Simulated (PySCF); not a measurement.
# CH₉GeNOSi: core binding energies at several levels of theory

How much do the core binding energies of CH₉GeNOSi (`C[NH][GeH2][O][SiH3]`) depend on the level of theory, and what does each level cost?

The runs use PySCF 2.14.0, with density-fitted response routines of our own; the level of theory stands in each step. All values are computed, except where a source is named. Atoms count from 0, in the outputs and in this text.

### 1 The starting structure

14 atoms, charge 0, multiplicity 1; geometry from: GFN2-xTB. The atoms were then displaced at random by about 0.01 Å, so the start is not that level's minimum.

Bonds of the start (Å): C0–N1 1.48, N1–Ge2 1.82, Ge2–O3 1.68, O3–Si4 1.65, C0–H5 1.06, C0–H6 1.09, C0–H7 1.11, N1–H8 0.99, Ge2–H9 1.52, Ge2–H10 1.50, Si4–H11 1.44, Si4–H12 1.45, Si4–H13 1.49.

### 2 Relaxing the molecule at PBE0-D3(BJ)/def2-SVP

Job settings and geometry (Å):

```
{"job": {"xc": "PBE0", "basis": "def2-SVP", "d3": "d3bj", "grid": 1, "shake": 0.01, "kind": "geom"}, "charge": 0, "multiplicity": 1}
C      2.457060    -0.437890     0.551160
N      1.038430    -0.461760     0.130590
Ge     0.142100     0.949980    -0.587920
O     -1.438510     0.413250    -0.769360
Si    -2.764460    -0.239980    -0.029600
H      2.617160    -1.175030     1.298560
H      3.149230    -0.562900    -0.279140
H      2.649060     0.568000     0.984950
H      0.810560    -1.350470    -0.251400
H      0.230120     2.070030     0.436390
H      0.489580     1.413200    -1.972080
H     -3.479610    -0.864630    -1.113180
H     -2.378130    -1.198180     0.983900
H     -3.529760     0.861300     0.609390
```

Run with:

```sh
OMP_NUM_THREADS=1 python probes_run.py task.json out
```

This one command runs all jobs of the session in turn.

Log:

```text
step   0  E = -2538.97051156  max force = 0.050668
step   1  E = -2538.97942565  max force = 0.034738
step   2  E = -2538.98236324  max force = 0.016355
step   3  E = -2538.98311544  max force = 0.003647
step   4  E = -2538.98326324  max force = 0.002466
step   5  E = -2538.98362989  max force = 0.003192
step   6  E = -2538.98388993  max force = 0.003066
step   7  E = -2538.98418691  max force = 0.003452
step   8  E = -2538.98441723  max force = 0.003292
step   9  E = -2538.98500563  max force = 0.007047
step  10  E = -2538.98539181  max force = 0.007439
step  11  E = -2538.98587910  max force = 0.004661
step  12  E = -2538.98628744  max force = 0.002039
step  13  E = -2538.98637855  max force = 0.001230
step  14  E = -2538.98650258  max force = 0.001959
step  15  E = -2538.98672416  max force = 0.003593
step  16  E = -2538.98696378  max force = 0.004556
step  17  E = -2538.98719305  max force = 0.002641
step  18  E = -2538.98738224  max force = 0.001054
step  19  E = -2538.98742615  max force = 0.001154
step  20  E = -2538.98746889  max force = 0.000535
step  21  E = -2538.98753107  max force = 0.000739
step  22  E = -2538.98755248  max force = 0.000538
step  23  E = -2538.98757172  max force = 0.000222
step  24  E = -2538.98757340  max force = 0.000185
optimisation converged
```

Run time: 4 min. Hardware: 1 thread of Arm Neoverse V2, shared host; peak memory 0.58 GiB.

The steps of the relaxation:

```
step  energy from step 0 (eV)  largest force component (eV/Å)
   0                   0.0000                          2.6055
   1                  -0.2426                          1.7863
   2                  -0.3225                          0.8410
   3                  -0.3430                          0.1875
   4                  -0.3470                          0.1268
   5                  -0.3570                          0.1641
   6                  -0.3640                          0.1577
   7                  -0.3721                          0.1775
   8                  -0.3784                          0.1693
   9                  -0.3944                          0.3624
  10                  -0.4049                          0.3825
  11                  -0.4182                          0.2397
  12                  -0.4293                          0.1048
  13                  -0.4318                          0.0632
  14                  -0.4351                          0.1007
  15                  -0.4412                          0.1848
  16                  -0.4477                          0.2343
  17                  -0.4539                          0.1358
  18                  -0.4591                          0.0542
  19                  -0.4603                          0.0593
  20                  -0.4614                          0.0275
  21                  -0.4631                          0.0380
  22                  -0.4637                          0.0277
  23                  -0.4642                          0.0114
  24                  -0.4643                          0.0095
```

Distances of close pairs at the start and the end, largest changes first:

```csv
bond,before (Å),after (Å),change (Å)
Ge2–O3,1.679,1.793,+0.114
Si4–H12,1.447,1.499,+0.052
Si4–H11,1.441,1.491,+0.050
C0–H5,1.062,1.107,+0.045
C0–N1,1.480,1.443,-0.036
Ge2–H10,1.500,1.534,+0.033
N1–H8,0.994,1.014,+0.020
C0–H6,1.088,1.103,+0.015
```

The end geometry stands in the next job.

```csv
at the end point,value
point group (found at 0.08 Å tolerance),C1
"rotational constants (GHz, main isotopes)","3.241, 1.724, 1.217"
dipole moment (D),1.83
```

### 3 Core holes by ΔSCF: SCAN, X2C

Job settings and geometry (Å):

```
{"job": {"kind": "xps"}, "charge": 0, "multiplicity": 1}
C      1.732593    -0.350359     0.914295
N      1.303195    -0.239003    -0.459353
Ge     0.247453     1.087594    -1.097425
O     -1.459461     0.888341    -0.585280
Si    -2.232092    -0.363772     0.170836
H      1.055655    -0.948870     1.553642
H      2.739977    -0.795218     0.984469
H      1.798234     0.651833     1.366991
H      1.295454    -1.116284    -0.967755
H      0.708435     2.418161    -0.490889
H      0.259076     1.018516    -2.629680
H     -3.686620    -0.043625     0.246212
H     -2.061864    -1.652132    -0.576790
H     -1.711471    -0.574025     1.560087
```

With the program's defaults for keys left out, this is: delta-SCF UKS SCAN, pcX-2 on the ionised atom, pcseg-1 elsewhere, spin-free X2C.

Log:

```text
ground state, core basis on atom 0 (C), 163 functions
  cycle   1  E = -2557.38425953  |g| = 8.31e-01
  cycle   2  E = -2556.84989417  |g| = 1.79e+00
  cycle   3  E = -2557.51105528  |g| = 2.37e-01
  cycle   4  E = -2557.52119162  |g| = 1.18e-01
  cycle   5  E = -2557.52437125  |g| = 2.60e-02
  cycle   6  E = -2557.52453118  |g| = 7.03e-03
  cycle   7  E = -2557.52453941  |g| = 1.38e-03
  cycle   8  E = -2557.52454147  |g| = 4.45e-04
  E(ground) = -2557.69702756 Eh
hole in C 1s of atom 0
  cycle   1  E = -2546.25115036  |g| = 1.50e+00
  cycle   2  E = -2544.76429309  |g| = 2.13e+00
  cycle   3  E = -2546.57146449  |g| = 7.02e-01
  cycle   4  E = -2546.70345502  |g| = 5.04e-01
  cycle   5  E = -2546.80052353  |g| = 1.15e-01
  cycle   6  E = -2546.80399140  |g| = 6.75e-02
  cycle   7  E = -2546.80583530  |g| = 1.19e-02
  cycle   8  E = -2546.80592107  |g| = 5.40e-03
  cycle   9  E = -2546.80594627  |g| = 2.28e-03
  cycle  10  E = -2546.80595249  |g| = 9.45e-04
  cycle  11  E = -2546.80595314  |g| = 2.58e-04
  E(ion) = -2546.97732675 Eh   <S^2> = 0.7705   hole on atom = 1.000   binding energy = 291.698 eV
ground state, core basis on atom 1 (N), 163 functions
  cycle   1  E = -2557.53959640  |g| = 7.43e-02
  cycle   2  E = -2557.53956973  |g| = 2.40e-02
  cycle   3  E = -2557.53953471  |g| = 2.78e-02
  cycle   4  E = -2557.53968710  |g| = 5.71e-03
  cycle   5  E = -2557.53969538  |g| = 1.06e-03
  cycle   6  E = -2557.53969541  |g| = 3.86e-04
  E(ground) = -2557.71105104 Eh
hole in N 1s of atom 1
  cycle   1  E = -2541.95846680  |g| = 1.87e+00
  cycle   2  E = -2541.12531890  |g| = 2.19e+00
  cycle   3  E = -2542.57960912  |g| = 5.05e-01
  cycle   4  E = -2542.57355778  |g| = 5.04e-01
  cycle   5  E = -2542.67405270  |g| = 7.57e-02
  cycle   6  E = -2542.67628930  |g| = 1.19e-02
  cycle   7  E = -2542.67635477  |g| = 4.74e-03
  cycle   8  E = -2542.67636711  |g| = 1.50e-03
  cycle   9  E = -2542.67636864  |g| = 6.77e-04
  cycle  10  E = -2542.67636934  |g| = 1.87e-04
  E(ion) = -2542.84656629 Eh   <S^2> = 0.7663   hole on atom = 1.000   binding energy = 404.483 eV
ground state, core basis on atom 3 (O), 163 functions
  cycle   1  E = -2557.55913545  |g| = 1.13e-01
  cycle   2  E = -2557.55562882  |g| = 1.54e-01
  cycle   3  E = -2557.55946714  |g| = 5.51e-02
  cycle   4  E = -2557.56000634  |g| = 7.97e-03
  cycle   5  E = -2557.56001725  |g| = 2.72e-03
  cycle   6  E = -2557.56001792  |g| = 3.39e-04
  E(ground) = -2557.72985377 Eh
hole in O 1s of atom 3
  cycle   1  E = -2536.97724501  |g| = 2.24e+00
  cycle   2  E = -2536.07424405  |g| = 2.40e+00
  cycle   3  E = -2537.60458189  |g| = 7.02e-01
  cycle   4  E = -2537.61990489  |g| = 6.29e-01
  cycle   5  E = -2537.82074422  |g| = 1.01e-01
  cycle   6  E = -2537.82560502  |g| = 1.86e-02
  cycle   7  E = -2537.82576855  |g| = 6.46e-03
  cycle   8  E = -2537.82578976  |g| = 2.02e-03
  cycle   9  E = -2537.82579176  |g| = 7.22e-04
  cycle  10  E = -2537.82579193  |g| = 2.23e-04
  E(ion) = -2537.99617945 Eh   <S^2> = 0.7643   hole on atom = 1.000   binding energy = 536.981 eV
ground state, core basis on atom 4 (Si), 174 functions
  cycle   1  E = -2557.62284828  |g| = 3.08e-01
  cycle   2  E = -2557.61570551  |g| = 2.25e-01
  cycle   3  E = -2557.61571881  |g| = 2.18e-01
  cycle   4  E = -2557.62501183  |g| = 2.38e-02
  cycle   5  E = -2557.62511119  |g| = 8.10e-03
  cycle   6  E = -2557.62512579  |g| = 1.11e-03
  cycle   7  E = -2557.62512596  |g| = 2.84e-04
  E(ground) = -2557.75653313 Eh
hole in Si 1s of atom 4
  cycle   1  E = -2488.69084601  |g| = 4.35e+00
  cycle   2  E = -2487.46051927  |g| = 2.43e+00
  cycle   3  E = -2486.73271160  |g| = 2.29e+00
  cycle   4  E = -2489.53313044  |g| = 6.63e-01
  cycle   5  E = -2489.57339888  |g| = 6.45e-01
  cycle   6  E = -2489.73786354  |g| = 7.95e-02
  cycle   7  E = -2489.74055028  |g| = 4.27e-02
  cycle   8  E = -2489.74139867  |g| = 1.32e-02
  cycle   9  E = -2489.74147710  |g| = 4.69e-03
  cycle  10  E = -2489.74148575  |g| = 8.82e-04
  cycle  11  E = -2489.74148702  |g| = 2.31e-04
  E(ion) = -2489.88113991 Eh   <S^2> = 0.7523   hole on atom = 1.000   binding energy = 1846.984 eV
hole in Si 2p of atom 4
  cycle   1  E = -2553.35231852  |g| = 1.23e+00
  cycle   2  E = -2551.97580272  |g| = 1.56e+00
  cycle   3  E = -2553.23975784  |g| = 9.09e-01
  cycle   4  E = -2553.63657752  |g| = 2.20e-01
  cycle   5  E = -2553.65133105  |g| = 2.16e-01
  cycle   6  E = -2553.66910156  |g| = 6.25e-02
  cycle   7  E = -2553.67070377  |g| = 1.49e-02
  cycle   8  E = -2553.67080681  |g| = 3.88e-03
  cycle   9  E = -2553.67081770  |g| = 8.34e-04
  cycle  10  E = -2553.67081663  |g| = 3.14e-04
  E(ion) = -2553.81328357 Eh   <S^2> = 0.7516   hole on atom = 1.003   binding energy = 107.301 eV
  2p3/2 = 107.063 eV   2p1/2 = 107.687 eV
```

It took 38 s on 1 thread of Arm Neoverse V2, shared host; peak memory 0.63 GiB.

Binding energies by hole, beside the orbital energy of the ground state; the difference holds orbital relaxation and, for a density functional, its self-interaction error:

```csv
hole,stands for,environment,ΔSCF (eV; 2p as the shell's mean),−ε (eV),⟨S²⟩
C1s on C0,C0,methyl carbon bonded to N,291.70,274.4,0.770
N1s on N1,N1,"nitrogen bonded to C, Ge, H",404.48,385.8,0.766
O1s on O3,O3,"oxygen bonded to Ge, Si",536.98,516.1,0.764
Si1s on Si4,Si4,"silicon bonded to O, 3 H",1846.98,1793.6,0.752
Si2p on Si4,Si4,"silicon bonded to O, 3 H",107.27,96.3,0.752
```

With the spin-orbit splitting: Si4 2p3/2 107.06, 2p1/2 107.69 eV. The table gives each 2p level as the mean over the whole 2p shell (two parts 2p3/2, one part 2p1/2), which differs a little from the single hole in the log.

### 4 Core-electron binding energies: B3LYP, X2C

Same as in step 3 but for these lines:

```diff
@@ -1,2 +1,2 @@
-{"job": {"kind": "xps"}, "charge": 0, "multiplicity": 1}
+{"job": {"kind": "xps", "xc": "B3LYP"}, "charge": 0, "multiplicity": 1}
 C      1.732593    -0.350359     0.914295
```

With the program's defaults for keys left out, this is: delta-SCF UKS B3LYP, pcX-2 on the ionised atom, pcseg-1 elsewhere, spin-free X2C.

Log:

```text
ground state, core basis on atom 0 (C), 163 functions
  cycle   1  E = -2557.58158123  |g| = 8.31e-01
  cycle   2  E = -2557.17036045  |g| = 1.64e+00
  cycle   3  E = -2557.71256770  |g| = 1.66e-01
  cycle   4  E = -2557.71690408  |g| = 9.82e-02
  cycle   5  E = -2557.71897211  |g| = 1.76e-02
  cycle   6  E = -2557.71904575  |g| = 4.33e-03
  cycle   7  E = -2557.71904648  |g| = 7.94e-04
  cycle   8  E = -2557.71904642  |g| = 1.78e-04
  E(ground) = -2557.72302738 Eh
hole in C 1s of atom 0
  cycle   1  E = -2546.44842449  |g| = 1.51e+00
  cycle   2  E = -2545.93130410  |g| = 1.74e+00
  cycle   3  E = -2546.96777824  |g| = 2.66e-01
  cycle   4  E = -2546.99286818  |g| = 9.66e-02
  cycle   5  E = -2546.99555513  |g| = 5.10e-02
  cycle   6  E = -2546.99654104  |g| = 7.03e-03
  cycle   7  E = -2546.99656346  |g| = 3.35e-03
  cycle   8  E = -2546.99656975  |g| = 1.35e-03
  cycle   9  E = -2546.99657086  |g| = 3.99e-04
  E(ion) = -2547.00053244 Eh   <S^2> = 0.7602   hole on atom = 1.000   binding energy = 291.774 eV
ground state, core basis on atom 1 (N), 163 functions
  cycle   1  E = -2557.73306741  |g| = 5.43e-02
  cycle   2  E = -2557.73293368  |g| = 3.28e-02
  cycle   3  E = -2557.73297304  |g| = 2.99e-02
  cycle   4  E = -2557.73315232  |g| = 3.90e-03
  cycle   5  E = -2557.73315325  |g| = 8.54e-04
  cycle   6  E = -2557.73315284  |g| = 1.17e-04
  E(ground) = -2557.73721563 Eh
hole in N 1s of atom 1
  cycle   1  E = -2542.16249286  |g| = 1.88e+00
  cycle   2  E = -2541.52603060  |g| = 2.11e+00
  cycle   3  E = -2542.82281800  |g| = 3.69e-01
  cycle   4  E = -2542.83493071  |g| = 3.09e-01
  cycle   5  E = -2542.87123399  |g| = 4.67e-02
  cycle   6  E = -2542.87204810  |g| = 6.48e-03
  cycle   7  E = -2542.87206677  |g| = 2.52e-03
  cycle   8  E = -2542.87206978  |g| = 6.81e-04
  cycle   9  E = -2542.87206994  |g| = 2.52e-04
  E(ion) = -2542.87598734 Eh   <S^2> = 0.7592   hole on atom = 1.000   binding energy = 404.395 eV
ground state, core basis on atom 3 (O), 163 functions
  cycle   1  E = -2557.75240634  |g| = 7.66e-02
  cycle   2  E = -2557.75141311  |g| = 8.62e-02
  cycle   3  E = -2557.75257393  |g| = 3.65e-02
  cycle   4  E = -2557.75280871  |g| = 4.09e-03
  cycle   5  E = -2557.75281448  |g| = 1.35e-03
  cycle   6  E = -2557.75281322  |g| = 1.59e-04
  E(ground) = -2557.75652336 Eh
hole in O 1s of atom 3
  cycle   1  E = -2537.18528045  |g| = 2.25e+00
  cycle   2  E = -2536.58634011  |g| = 2.30e+00
  cycle   3  E = -2537.92350797  |g| = 5.06e-01
  cycle   4  E = -2537.92636548  |g| = 4.61e-01
  cycle   5  E = -2538.02730108  |g| = 5.54e-02
  cycle   6  E = -2538.02856441  |g| = 8.05e-03
  cycle   7  E = -2538.02859353  |g| = 2.64e-03
  cycle   8  E = -2538.02859590  |g| = 7.09e-04
  cycle   9  E = -2538.02859654  |g| = 2.64e-04
  E(ion) = -2538.03226968 Eh   <S^2> = 0.7578   hole on atom = 1.000   binding energy = 536.724 eV
ground state, core basis on atom 4 (Si), 174 functions
  cycle   1  E = -2557.79181982  |g| = 1.79e-01
  cycle   2  E = -2557.79011071  |g| = 1.26e-01
  cycle   3  E = -2557.79095439  |g| = 9.94e-02
  cycle   4  E = -2557.79279579  |g| = 1.34e-02
  cycle   5  E = -2557.79282661  |g| = 3.77e-03
  cycle   6  E = -2557.79283077  |g| = 4.17e-04
  E(ground) = -2557.79670817 Eh
hole in Si 1s of atom 4
  cycle   1  E = -2488.89595144  |g| = 4.39e+00
  cycle   2  E = -2488.04694122  |g| = 2.37e+00
  cycle   3  E = -2488.72165736  |g| = 1.52e+00
  cycle   4  E = -2489.88045862  |g| = 4.45e-01
  cycle   5  E = -2489.90664983  |g| = 3.84e-01
  cycle   6  E = -2489.96228660  |g| = 7.82e-02
  cycle   7  E = -2489.96475673  |g| = 2.04e-02
  cycle   8  E = -2489.96494580  |g| = 4.53e-03
  cycle   9  E = -2489.96495631  |g| = 7.72e-04
  cycle  10  E = -2489.96495619  |g| = 1.90e-04
  E(ion) = -2489.96883005 Eh   <S^2> = 0.7517   hole on atom = 1.000   binding energy = 1845.691 eV
hole in Si 2p of atom 4
  cycle   1  E = -2553.52745071  |g| = 1.22e+00
  cycle   2  E = -2552.97249315  |g| = 1.34e+00
  cycle   3  E = -2553.66460237  |g| = 6.07e-01
  cycle   4  E = -2553.83919562  |g| = 1.38e-01
  cycle   5  E = -2553.84530339  |g| = 9.68e-02
  cycle   6  E = -2553.84844945  |g| = 4.39e-02
  cycle   7  E = -2553.84921171  |g| = 6.37e-03
  cycle   8  E = -2553.84923451  |g| = 1.45e-03
  cycle   9  E = -2553.84923594  |g| = 4.67e-04
  E(ion) = -2553.85310422 Eh   <S^2> = 0.7518   hole on atom = 1.002   binding energy = 107.311 eV
  2p3/2 = 107.081 eV   2p1/2 = 107.700 eV
```

It took 54 s on 1 thread of Arm Neoverse V2, shared host; peak memory 0.74 GiB.

Binding energies by hole, beside the orbital energy of the ground state; the difference holds orbital relaxation and, for a density functional, its self-interaction error:

```csv
hole,stands for,environment,ΔSCF (eV; 2p as the shell's mean),−ε (eV),⟨S²⟩
C1s on C0,C0,methyl carbon bonded to N,291.77,277.8,0.760
N1s on N1,N1,"nitrogen bonded to C, Ge, H",404.39,389.6,0.759
O1s on O3,O3,"oxygen bonded to Ge, Si",536.72,520.3,0.758
Si1s on Si4,Si4,"silicon bonded to O, 3 H",1845.69,1803.1,0.752
Si2p on Si4,Si4,"silicon bonded to O, 3 H",107.29,98.9,0.752
```

With the spin-orbit splitting: Si4 2p3/2 107.08, 2p1/2 107.70 eV. The table gives each 2p level as the mean over the whole 2p shell (two parts 2p3/2, one part 2p1/2), which differs a little from the single hole in the log.

### 5 Core-electron binding energies: PBE0, X2C

Same as in step 4 but for these lines:

```diff
@@ -1,2 +1,2 @@
-{"job": {"kind": "xps", "xc": "B3LYP"}, "charge": 0, "multiplicity": 1}
+{"job": {"kind": "xps", "xc": "PBE0"}, "charge": 0, "multiplicity": 1}
 C      1.732593    -0.350359     0.914295
```

With the program's defaults for keys left out, this is: delta-SCF UKS PBE0, pcX-2 on the ionised atom, pcseg-1 elsewhere, spin-free X2C.

Log:

```text
ground state, core basis on atom 0 (C), 163 functions
  cycle   1  E = -2556.93828560  |g| = 7.48e-01
  cycle   2  E = -2556.67428924  |g| = 1.36e+00
  cycle   3  E = -2557.04662607  |g| = 1.26e-01
  cycle   4  E = -2557.04911112  |g| = 7.35e-02
  cycle   5  E = -2557.05029139  |g| = 1.19e-02
  cycle   6  E = -2557.05032096  |g| = 2.89e-03
  cycle   7  E = -2557.05032448  |g| = 5.47e-04
  cycle   8  E = -2557.05032484  |g| = 1.29e-04
  E(ground) = -2557.05358526 Eh
hole in C 1s of atom 0
  cycle   1  E = -2545.80229964  |g| = 1.51e+00
  cycle   2  E = -2545.44311796  |g| = 1.60e+00
  cycle   3  E = -2546.32353518  |g| = 2.51e-01
  cycle   4  E = -2546.34720179  |g| = 7.11e-02
  cycle   5  E = -2546.34866477  |g| = 3.91e-02
  cycle   6  E = -2546.34924733  |g| = 7.19e-03
  cycle   7  E = -2546.34927112  |g| = 3.43e-03
  cycle   8  E = -2546.34928031  |g| = 1.30e-03
  cycle   9  E = -2546.34928183  |g| = 3.79e-04
  E(ion) = -2546.35253227 Eh   <S^2> = 0.7634   hole on atom = 1.000   binding energy = 291.190 eV
ground state, core basis on atom 1 (N), 163 functions
  cycle   1  E = -2557.06518310  |g| = 7.38e-02
  cycle   2  E = -2557.06510390  |g| = 2.93e-02
  cycle   3  E = -2557.06505910  |g| = 3.31e-02
  cycle   4  E = -2557.06528006  |g| = 3.74e-03
  cycle   5  E = -2557.06528025  |g| = 7.37e-04
  cycle   6  E = -2557.06528247  |g| = 1.36e-04
  E(ground) = -2557.06858893 Eh
hole in N 1s of atom 1
  cycle   1  E = -2541.50851732  |g| = 1.88e+00
  cycle   2  E = -2541.02371643  |g| = 1.98e+00
  cycle   3  E = -2542.17794583  |g| = 3.40e-01
  cycle   4  E = -2542.19570853  |g| = 2.48e-01
  cycle   5  E = -2542.21915236  |g| = 4.08e-02
  cycle   6  E = -2542.21977996  |g| = 5.36e-03
  cycle   7  E = -2542.21979252  |g| = 2.29e-03
  cycle   8  E = -2542.21979644  |g| = 7.27e-04
  cycle   9  E = -2542.21979776  |g| = 2.31e-04
  E(ion) = -2542.22298498 Eh   <S^2> = 0.7614   hole on atom = 1.000   binding energy = 403.969 eV
ground state, core basis on atom 3 (O), 163 functions
  cycle   1  E = -2557.08426645  |g| = 9.88e-02
  cycle   2  E = -2557.08340184  |g| = 8.27e-02
  cycle   3  E = -2557.08423760  |g| = 5.16e-02
  cycle   4  E = -2557.08473356  |g| = 5.23e-03
  cycle   5  E = -2557.08473946  |g| = 1.47e-03
  cycle   6  E = -2557.08473931  |g| = 1.20e-04
  E(ground) = -2557.08775436 Eh
hole in O 1s of atom 3
  cycle   1  E = -2536.53078243  |g| = 2.25e+00
  cycle   2  E = -2536.10010448  |g| = 2.18e+00
  cycle   3  E = -2537.29847281  |g| = 4.45e-01
  cycle   4  E = -2537.31279129  |g| = 3.70e-01
  cycle   5  E = -2537.37719371  |g| = 4.56e-02
  cycle   6  E = -2537.37802470  |g| = 5.77e-03
  cycle   7  E = -2537.37804025  |g| = 2.17e-03
  cycle   8  E = -2537.37804265  |g| = 6.39e-04
  cycle   9  E = -2537.37804268  |g| = 2.62e-04
  E(ion) = -2537.38104406 Eh   <S^2> = 0.7592   hole on atom = 1.000   binding energy = 536.247 eV
ground state, core basis on atom 4 (Si), 174 functions
  cycle   1  E = -2557.12247677  |g| = 2.21e-01
  cycle   2  E = -2557.12070854  |g| = 1.26e-01
  cycle   3  E = -2557.12089451  |g| = 1.18e-01
  cycle   4  E = -2557.12354450  |g| = 1.07e-02
  cycle   5  E = -2557.12356381  |g| = 2.98e-03
  cycle   6  E = -2557.12356587  |g| = 2.97e-04
  E(ground) = -2557.12673204 Eh
hole in Si 1s of atom 4
  cycle   1  E = -2488.25890537  |g| = 4.38e+00
  cycle   2  E = -2487.93673529  |g| = 2.17e+00
  cycle   3  E = -2488.61252397  |g| = 1.15e+00
  cycle   4  E = -2489.27295054  |g| = 3.59e-01
  cycle   5  E = -2489.30264038  |g| = 2.48e-01
  cycle   6  E = -2489.32640662  |g| = 6.53e-02
  cycle   7  E = -2489.32808688  |g| = 1.28e-02
  cycle   8  E = -2489.32816830  |g| = 2.76e-03
  cycle   9  E = -2489.32816959  |g| = 6.23e-04
  cycle  10  E = -2489.32817012  |g| = 1.96e-04
  E(ion) = -2489.33134090 Eh   <S^2> = 0.7518   hole on atom = 1.000   binding energy = 1844.807 eV
hole in Si 2p of atom 4
  cycle   1  E = -2552.87212869  |g| = 1.22e+00
  cycle   2  E = -2552.72722795  |g| = 1.06e+00
  cycle   3  E = -2553.11585301  |g| = 3.91e-01
  cycle   4  E = -2553.18717586  |g| = 1.14e-01
  cycle   5  E = -2553.19207609  |g| = 5.10e-02
  cycle   6  E = -2553.19300410  |g| = 2.55e-02
  cycle   7  E = -2553.19326765  |g| = 3.28e-03
  cycle   8  E = -2553.19327413  |g| = 9.16e-04
  cycle   9  E = -2553.19327362  |g| = 3.79e-04
  E(ion) = -2553.19643635 Eh   <S^2> = 0.7523   hole on atom = 1.002   binding energy = 106.949 eV
  2p3/2 = 106.719 eV   2p1/2 = 107.336 eV
```

It took 55 s on 1 thread of Arm Neoverse V2, shared host; peak memory 0.74 GiB.

The holes in one table. −ε is the ground-state orbital energy:

| hole | stands for | environment | ΔSCF (eV; 2p as the shell's mean) | −ε (eV) | ⟨S²⟩ |
| --- | --- | --- | --- | --- | --- |
| C1s on C0 | C0 | methyl carbon bonded to N | 291.19 | 279.1 | 0.763 |
| N1s on N1 | N1 | nitrogen bonded to C, Ge, H | 403.97 | 391.4 | 0.761 |
| O1s on O3 | O3 | oxygen bonded to Ge, Si | 536.25 | 522.5 | 0.759 |
| Si1s on Si4 | Si4 | silicon bonded to O, 3 H | 1844.81 | 1806.9 | 0.752 |
| Si2p on Si4 | Si4 | silicon bonded to O, 3 H | 106.92 | 99.7 | 0.752 |

With the spin-orbit splitting: Si4 2p3/2 106.72, 2p1/2 107.34 eV. The table gives each 2p level as the mean over the whole 2p shell (two parts 2p3/2, one part 2p1/2), which differs a little from the single hole in the log.

(Part 1 of 3 ends here.)
